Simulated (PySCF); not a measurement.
# IrCl₆ (-3): ligand-field states, part 3 of 3

PySCF 2.14.0. Atoms count from 0.

### Step 6. Ligand-field states: state-averaged CASSCF (axial bond length × 1.1) in water

The job: settings as JSON, then the geometry in Å.

```
{"job": {"kind": "lf", "basis": {"metal": "x2c-TZVPall", "ligand": "x2c-SVPall"}, "nevpt": true, "solvent": "water", "reuse": true}, "charge": -3, "metal": "Ir", "open_shell": "d6"}
Ir     0.000000     0.000000     0.000000
Cl     0.000000     0.000000     2.629000
Cl     0.000000     0.000000    -2.629000
Cl     2.390000     0.000000     0.000000
Cl    -2.390000     0.000000     0.000000
Cl     0.000000     2.390000     0.000000
Cl    -0.000000    -2.390000     0.000000
```

Method: state-averaged CASSCF of the metal d shell, SC-NEVPT2 on the averaged canonical orbitals, state-interaction spin-orbit coupling.

What it wrote:

```text
basis functions 189, electrons 182, active (6e, 5o)
start from the orbitals of the previous structure
stage 1: DIIS on the effective Fock matrix, level shift 0.30
cycle   1  E = -20591.3225157369  dE = -2.059e+04  max|g| = 1.431e+01
cycle   2  E = -20591.5451613654  dE = -2.226e-01  max|g| = 1.423e-01
cycle   3  E = -20591.5568224401  dE = -1.166e-02  max|g| = 5.973e-02
cycle   4  E = -20591.5588898832  dE = -2.067e-03  max|g| = 3.120e-02
cycle   5  E = -20591.5594540077  dE = -5.641e-04  max|g| = 1.804e-02
cycle   6  E = -20591.5596524004  dE = -1.984e-04  max|g| = 9.427e-03
cycle   7  E = -20591.5597304678  dE = -7.807e-05  max|g| = 4.659e-03
cycle   8  E = -20591.5597487387  dE = -1.827e-05  max|g| = 2.371e-03
cycle   9  E = -20591.5597569321  dE = -8.193e-06  max|g| = 1.409e-03
cycle  10  E = -20591.5597586757  dE = -1.744e-06  max|g| = 7.922e-04
cycle  11  E = -20591.5597592845  dE = -6.088e-07  max|g| = 4.498e-04
cycle  12  E = -20591.5597595986  dE = -3.141e-07  max|g| = 2.414e-04
cycle  13  E = -20591.5597596359  dE = -3.727e-08  max|g| = 1.267e-04
cycle  14  E = -20591.5597596560  dE = -2.011e-08  max|g| = 1.203e-04
cycle  15  E = -20591.5597596696  dE = -1.366e-08  max|g| = 1.106e-04
cycle  16  E = -20591.5597596778  dE = -8.167e-09  max|g| = 1.018e-04
cycle  17  E = -20591.5597596765  dE =  1.357e-09  max|g| = 1.032e-04
cycle  18  E = -20591.5597596811  dE = -4.664e-09  max|g| = 9.734e-05
cycle  19  E = -20591.5597596845  dE = -3.351e-09  max|g| = 9.495e-05
cycle  20  E = -20591.5597596905  dE = -6.054e-09  max|g| = 8.519e-05
cycle  21  E = -20591.5597596868  dE =  3.765e-09  max|g| = 8.992e-05
cycle  22  E = -20591.5597596752  dE =  1.152e-08  max|g| = 1.061e-04
cycle  23  E = -20591.5597596564  dE =  1.884e-08  max|g| = 1.289e-04
cycle  24  E = -20591.5597596139  dE =  4.250e-08  max|g| = 1.692e-04
cycle  25  E = -20591.5597595362  dE =  7.773e-08  max|g| = 2.252e-04
cycle  26  E = -20591.5597593843  dE =  1.519e-07  max|g| = 3.244e-04
cycle  27  E = -20591.5597591013  dE =  2.830e-07  max|g| = 4.427e-04
cycle  28  E = -20591.5597585556  dE =  5.458e-07  max|g| = 6.101e-04
cycle  29  E = -20591.5597575170  dE =  1.039e-06  max|g| = 8.409e-04
cycle  30  E = -20591.5597555536  dE =  1.963e-06  max|g| = 1.157e-03
stage 2: quasi-Newton rotations from the point of smallest gradient
cycle  32  E = -20591.5597597125  dE = -2.199e-08  max|g| = 3.273e-05
cycle  33  E = -20591.5597597142  dE = -1.659e-09  max|g| = 2.684e-05
cycle  34  E = -20591.5597597155  dE = -1.361e-09  max|g| = 2.941e-06
converged average energy = -20591.5597597155

 mult deg   label        CASSCF/cm-1   NEVPT2/cm-1
   1   1   1A1g                0.0           0.0
   3   2   3Eg              6814.1       12745.1
   3   1   3B2g            10048.0       14990.1
   1   2   1Eg             13225.8       18835.6
   3   1   3A2g            14738.5       21139.5
   1   1   1B2g            18337.3       22305.5
   3   2   3Eg             18915.0       25728.8
   1   1   1A2g            19777.5       25797.6
   5   2   5Eg             14563.3       26815.2
   5   1   5B2g            14831.6       27638.0
   3   1   3A2g            20737.1       30734.7
   1   2   1Eg             27368.9       33729.3
   3   2   3Eg             25677.8       35586.1
   1   1   1B1g            28825.6       38445.9
   1   1   1B2g            29595.8       39451.2
   3   2   3Eg             30003.2       39852.8
   3   2   3Eg             29464.3       39867.2
   3   1   3B2g            29215.0       40325.3
   3   1   3B1g            31045.0       41453.9
   3   1   3B2g            31985.3       41532.5
   3   2   3Eg             33099.3       42034.3
   1   1   1A1g            32565.7       42209.1
   3   1   3A2g            31587.5       42700.3
   3   1   3A1g            32155.6       43287.1
   1   2   1Eg             36592.7       44475.6
   5   1   5A1g            28886.8       44515.1
   1   2   1Eg             35240.4       44619.5
   1   1   1B2g            39168.9       48238.6
   1   1   1B1g            39546.2       48542.7
   1   1   1A2g            39470.9       49353.8
   1   2   1Eg             41060.3       49491.1
   1   1   1A1g            41237.7       50358.3
   3   1   3B1g            41019.7       52515.5
   5   1   5B1g            37084.1       53198.2
   3   2   3Eg             44345.2       54695.7
   1   1   1A1g            45954.2       55112.5
   3   1   3A1g            42304.0       56017.6
   1   1   1B1g            47520.8       58127.0
   3   2   3Eg             46019.5       58427.4
   1   1   1A1g            49964.0       59248.4
   3   1   3B2g            47031.9       60488.7
   3   1   3A1g            47457.6       60552.2
   1   2   1Eg             52029.5       62340.5
   3   1   3B1g            49484.7       62579.6
   3   1   3A2g            50657.6       63343.7
   3   1   3A2g            53734.9       63834.1
   1   1   1B2g            51887.1       64619.2
   1   2   1Eg             54144.9       65604.8
   3   2   3Eg             52415.4       65995.6
   1   1   1B1g            55931.9       66105.3
   3   1   3B1g            53684.6       66126.7
   1   1   1B2g            61198.6       68831.4
   1   1   1A1g            63560.6       69158.0
   3   1   3A1g            56283.4       69453.9
   3   1   3B1g            59542.6       70276.9
   1   1   1B1g            59156.2       71154.1
   3   2   3Eg             61313.9       71357.7
   1   1   1A2g            59920.7       71636.6
   1   1   1A1g            59958.2       72169.0
   1   2   1Eg             62226.0       73225.4

spin-orbit levels / cm-1
      0.00  x1  1A1g 0.82 3Eg 0.12 3A2g 0.03
  10404.48  x1  3Eg 0.70 3B2g 0.20 5Eg 0.05
  11674.10  x2  3Eg 0.54 3B2g 0.25 1Eg 0.11
  11761.17  x1  3Eg 0.86 1B2g 0.06 5Eg 0.04
  16680.16  x1  3Eg 0.89 5B2g 0.04 5Eg 0.04
  17191.79  x1  3Eg 0.68 1A1g 0.10 3A2g 0.08
  17945.61  x2  3B2g 0.45 3Eg 0.33 3A2g 0.05
  18842.28  x1  3B2g 0.71 3Eg 0.22 3Eg 0.04
  19722.92  x1  3A2g 0.41 3Eg 0.26 5Eg 0.15
  20185.19  x2  3A2g 0.41 3B2g 0.17 1Eg 0.13
  21723.34  x1  3Eg 0.51 1A2g 0.25 5B2g 0.12
  22113.29  x2  1Eg 0.58 3A2g 0.20 5Eg 0.08
  24121.26  x1  1B2g 0.74 3Eg 0.05 3Eg 0.05
  25981.66  x1  5Eg 0.41 5B2g 0.34 3Eg 0.08
  26026.89  x2  5Eg 0.41 5B2g 0.31 3Eg 0.12
  26304.36  x1  3Eg 0.35 3A2g 0.26 5B2g 0.24
  28244.35  x2  5Eg 0.52 3Eg 0.32 5B2g 0.04
  28472.95  x1  1A2g 0.48 5B2g 0.26 5Eg 0.12
  28980.65  x1  5Eg 0.59 3Eg 0.28 3B2g 0.03
  30046.96  x1  3Eg 0.61 5Eg 0.30
  30089.32  x2  5Eg 0.64 3Eg 0.20 3Eg 0.03
  30124.04  x1  3Eg 0.64 5Eg 0.26
  30839.94  x1  5Eg 0.42 5B2g 0.21 3A2g 0.12
  31079.97  x1  5Eg 0.62 3Eg 0.15 1A2g 0.10
  31576.22  x1  3A2g 0.49 3Eg 0.09 5A1g 0.07
  32461.98  x2  5Eg 0.52 5B2g 0.21 3A2g 0.10
  32776.71  x1  5B2g 0.55 5Eg 0.17 3Eg 0.16
  33115.77  x1  5B2g 0.47 3Eg 0.21 5Eg 0.14
  33186.46  x2  5B2g 0.30 5Eg 0.24 3Eg 0.10
  33621.56  x1  5B2g 0.34 5Eg 0.22 3Eg 0.14
```

Wall time 37 s (1 thread of Arm Neoverse V2, shared host); peak memory 0.62 GiB.

Warnings kept with the result: strongly covalent, metal-shell active space is small for this complex.

In short:

```csv
quantity,value
spin-orbit constant ζ,3615 cm⁻¹
```

Powder susceptibility:

```csv
T (K),χT (cm³ K/mol),μ(eff)
2,0.000,0.04
20,0.002,0.14
100,0.011,0.30
300,0.034,0.52
```

### Step 7. Ligand-field states: state-averaged CASSCF (axial bond length × 1.2) in water

The job, as its differences from that of step 6:

```diff
@@ -2,4 +2,4 @@
 Ir     0.000000     0.000000     0.000000
-Cl     0.000000     0.000000     2.629000
-Cl     0.000000     0.000000    -2.629000
+Cl     0.000000     0.000000     2.868000
+Cl     0.000000     0.000000    -2.868000
 Cl     2.390000     0.000000     0.000000
```

Level: state-averaged CASSCF of the metal d shell, SC-NEVPT2 on the averaged canonical orbitals, state-interaction spin-orbit coupling.

What it wrote:

```text
basis functions 189, electrons 182, active (6e, 5o)
start from the orbitals of the previous structure
stage 1: DIIS on the effective Fock matrix, level shift 0.30
cycle   1  E = -20591.0973288911  dE = -2.059e+04  max|g| = 1.492e+01
cycle   2  E = -20591.5240800099  dE = -4.268e-01  max|g| = 2.016e-01
cycle   3  E = -20591.5553626470  dE = -3.128e-02  max|g| = 1.108e-01
cycle   4  E = -20591.5619168971  dE = -6.554e-03  max|g| = 5.798e-02
cycle   5  E = -20591.5635412022  dE = -1.624e-03  max|g| = 3.321e-02
cycle   6  E = -20591.5641847417  dE = -6.435e-04  max|g| = 1.746e-02
cycle   7  E = -20591.5644785191  dE = -2.938e-04  max|g| = 8.488e-03
cycle   8  E = -20591.5645238018  dE = -4.528e-05  max|g| = 4.461e-03
cycle   9  E = -20591.5645492668  dE = -2.547e-05  max|g| = 2.620e-03
cycle  10  E = -20591.5645580304  dE = -8.764e-06  max|g| = 1.456e-03
cycle  11  E = -20591.5645620206  dE = -3.990e-06  max|g| = 8.436e-04
cycle  12  E = -20591.5645633558  dE = -1.335e-06  max|g| = 4.606e-04
cycle  13  E = -20591.5645637990  dE = -4.432e-07  max|g| = 3.200e-04
cycle  14  E = -20591.5645639894  dE = -1.904e-07  max|g| = 3.016e-04
cycle  15  E = -20591.5645641800  dE = -1.906e-07  max|g| = 2.764e-04
cycle  16  E = -20591.5645641304  dE =  4.961e-08  max|g| = 3.099e-04
cycle  17  E = -20591.5645640496  dE =  8.079e-08  max|g| = 3.387e-04
cycle  18  E = -20591.5645637838  dE =  2.659e-07  max|g| = 4.360e-04
cycle  19  E = -20591.5645632473  dE =  5.365e-07  max|g| = 5.706e-04
cycle  20  E = -20591.5645618377  dE =  1.410e-06  max|g| = 8.149e-04
cycle  21  E = -20591.5645588211  dE =  3.017e-06  max|g| = 1.187e-03
cycle  22  E = -20591.5645519089  dE =  6.912e-06  max|g| = 1.670e-03
cycle  23  E = -20591.5645365661  dE =  1.534e-05  max|g| = 2.610e-03
cycle  24  E = -20591.5645021698  dE =  3.440e-05  max|g| = 3.645e-03
cycle  25  E = -20591.5644248799  dE =  7.729e-05  max|g| = 6.622e-03
cycle  26  E = -20591.5642515617  dE =  1.733e-04  max|g| = 9.758e-03
stage 2: quasi-Newton rotations from the point of smallest gradient
cycle  28  E = -20591.5645645266  dE = -3.466e-07  max|g| = 2.227e-04
cycle  29  E = -20591.5645645752  dE = -4.855e-08  max|g| = 1.282e-04
cycle  30  E = -20591.5645646001  dE = -2.489e-08  max|g| = 1.542e-05
cycle  31  E = -20591.5645646004  dE = -3.638e-10  max|g| = 6.494e-06
converged average energy = -20591.5645646004

 mult deg   label        CASSCF/cm-1   NEVPT2/cm-1
   1   1   1A1g                0.0           0.0
   3   2   3Eg               951.8        5218.6
   3   1   3B2g             3695.0        6888.7
   1   2   1Eg              8426.5       12366.0
   1   1   1B2g            11317.1       13652.8
   3   1   3A2g             9884.5       17020.4
   5   2   5Eg              9530.3       20067.3
   5   1   5B2g            10273.0       21494.0
   3   1   3A2g            15453.0       21595.8
   3   2   3Eg             16642.5       22856.4
   1   1   1B1g            18566.9       25334.9
   1   1   1A2g            20374.8       26124.3
   1   1   1B2g            19599.7       26363.7
   3   2   3Eg             19441.9       26838.5
   1   1   1A1g            23784.8       30161.9
   1   2   1Eg             24943.7       31052.4
   5   1   5A1g            18168.2       31171.7
   3   2   3Eg             23383.7       31928.5
   3   2   3Eg             26090.0       33813.5
   3   1   3B1g            25619.8       34258.7
   1   2   1Eg             27371.0       34299.4
   3   1   3B2g            25129.2       34825.2
   3   1   3B2g            26948.0       35057.8
   3   2   3Eg             27147.1       35071.2
   3   1   3A2g            27022.4       36603.3
   3   1   3A1g            27447.6       37343.5
   1   2   1Eg             33285.5       39095.5
   1   1   1B1g            33442.4       40742.5
   1   2   1Eg             34621.7       41426.4
   1   1   1A1g            36343.7       42172.6
   1   1   1B2g            34126.5       42511.6
   3   1   3A1g            31657.2       42519.8
   1   1   1A2g            34242.0       42776.3
   3   1   3B1g            33175.8       43606.7
   1   1   1A1g            37388.4       45369.4
   3   2   3Eg             35444.1       46532.4
   5   1   5B1g            32999.5       47391.8
   3   1   3A1g            37137.6       47393.2
   3   1   3B2g            37126.8       47714.7
   1   1   1B1g            38842.4       48528.3
   1   1   1B2g            42579.0       51969.0
   3   1   3B1g            43360.0       52264.3
   1   2   1Eg             43636.5       53157.2
   3   2   3Eg             44496.1       54735.4
   1   1   1A1g            46872.4       55734.4
   3   1   3A2g            45197.1       56044.6
   1   1   1A1g            52154.6       56189.9
   3   2   3Eg             47334.9       56786.3
   1   1   1B1g            50312.6       57109.9
   1   1   1A2g            52272.2       60714.4
   3   1   3B1g            49356.6       60830.1
   3   2   3Eg             52332.4       60900.9
   1   2   1Eg             51678.5       62035.6
   3   1   3A2g            51620.9       62486.3
   1   2   1Eg             55514.0       63432.3
   3   1   3A1g            52407.1       63848.1
   3   1   3B1g            54909.2       64272.9
   3   1   3A2g            59892.4       66915.2
   1   1   1A1g            56665.7       67287.2
   1   1   1B1g            56439.9       67883.4

spin-orbit levels / cm-1
      0.00  x1  1A1g 0.66 3Eg 0.27
   3896.26  x1  3Eg 0.67 3B2g 0.23 5Eg 0.05
   5105.52  x2  3Eg 0.51 3B2g 0.27 1Eg 0.09
   5463.25  x1  3Eg 0.82 1B2g 0.08 5Eg 0.03
  10675.30  x1  3Eg 0.92 5Eg 0.04
  11807.73  x2  3B2g 0.59 3Eg 0.31 5Eg 0.04
  11994.17  x1  3Eg 0.52 1A1g 0.28 3A2g 0.11
  12241.38  x1  3B2g 0.67 3Eg 0.24 3Eg 0.07
  15876.36  x2  1Eg 0.66 3A2g 0.12 3Eg 0.08
  16525.14  x1  1B2g 0.72 3Eg 0.11 3Eg 0.11
  18429.26  x1  3A2g 0.20 3A2g 0.17 5B2g 0.14
  19752.16  x2  5Eg 0.43 3A2g 0.29 5B2g 0.12
  20173.04  x1  3A2g 0.36 5Eg 0.23 3A2g 0.12
  20845.01  x1  5Eg 0.56 5B2g 0.29 3B1g 0.04
  21328.81  x1  5B2g 0.45 3Eg 0.26 1A2g 0.11
  21390.89  x2  5Eg 0.62 3A2g 0.10 5B2g 0.10
  22168.96  x2  3A2g 0.61 1Eg 0.13 5Eg 0.06
  23598.10  x1  5Eg 0.86
  24001.49  x2  5Eg 0.69 5B2g 0.16 3A2g 0.05
  24609.24  x1  5B2g 0.53 5Eg 0.12 3A2g 0.10
  25247.50  x1  3Eg 0.57 5Eg 0.31 5B2g 0.05
  25487.71  x1  5Eg 0.42 1A2g 0.22 3Eg 0.14
  25714.37  x1  3Eg 0.51 1B1g 0.18 5A1g 0.10
  26115.25  x1  3Eg 0.59 3A2g 0.15 3A2g 0.07
  26190.45  x2  5B2g 0.33 5Eg 0.29 3Eg 0.15
  26816.24  x1  5B2g 0.52 5Eg 0.28 3Eg 0.05
  27413.72  x1  3Eg 0.51 1B2g 0.22 1B2g 0.09
  27529.65  x2  3Eg 0.58 5Eg 0.16 5B2g 0.08
  28319.56  x1  5Eg 0.27 3A2g 0.24 3Eg 0.15
  29118.03  x2  5Eg 0.40 3A2g 0.28 3Eg 0.09
```

It took 35 s on 1 thread of Arm Neoverse V2, shared host; peak memory 0.62 GiB.

Warnings kept with the result: strongly covalent, metal-shell active space is small for this complex.

From this job:

```csv
quantity,value
spin-orbit constant ζ,3612 cm⁻¹
```

Powder susceptibility:

```csv
T (K),χT (cm³ K/mol),μ(eff)
2,0.001,0.07
20,0.005,0.21
100,0.027,0.46
300,0.081,0.80
```

### Step 8. Ligand field across the series

From the NEVPT2 states (cm⁻¹; the spread is that of the fitted one-electron ligand-field levels):

```csv
step,setting,ground state,next state,orbital spread,Racah B,ζ,"μ(eff), 300 K"
2,as given,1A1g,3T1g at 20683,25440,617,3588,0.43
4,axial bond length × 0.95,1A1g,3A2g at 20505,30099,609,3546,0.40
5,axial bond length × 1.05,1A1g,3Eg at 16897,26125,621,3608,0.46
6,axial bond length × 1.1,1A1g,3Eg at 12745,26645,616,3615,0.52
7,axial bond length × 1.2,1A1g,3Eg at 5219,27695,612,3612,0.80
```

### Step 9. Summary of results

What follows sums up all 3 parts.

| quantity | value |
| --- | --- |
| spin-orbit constant ζ (step 2, state-averaged CASSCF in water) | 3588 cm⁻¹ |
| ground multiplicity, μ(eff) at 300 K (step 2, 6 donors at 2.39 Å) | 1, 0.43 μB |
| ground multiplicity, μ(eff) at 300 K (step 4, 6 donors at 2.27 to 2.39 Å) | 1, 0.40 μB |
| ground multiplicity, μ(eff) at 300 K (step 5, 6 donors at 2.39 to 2.51 Å) | 1, 0.46 μB |
| ground multiplicity, μ(eff) at 300 K (step 6, 6 donors at 2.39 to 2.63 Å) | 1, 0.52 μB |
| ground multiplicity, μ(eff) at 300 K (step 7, 6 donors at 2.39 to 2.87 Å) | 1, 0.80 μB |

What this shows: In step 2, χT goes from 0.00 at 2 K to 0.02 cm³ K/mol at 300 K: the ground level is non-magnetic, and only a small temperature-independent term remains. Step 3 is set aside: its active space failed the test for the metal's shell. The spread of the ligand-field levels runs from 25440 cm⁻¹ (as given) to 30099 cm⁻¹ (axial bond length × 0.95); μ(eff) at 300 K: 0.40 to 0.80 μB. The bonding is strongly covalent, and an active space of the metal's shell alone is small for it, so these values are rough.
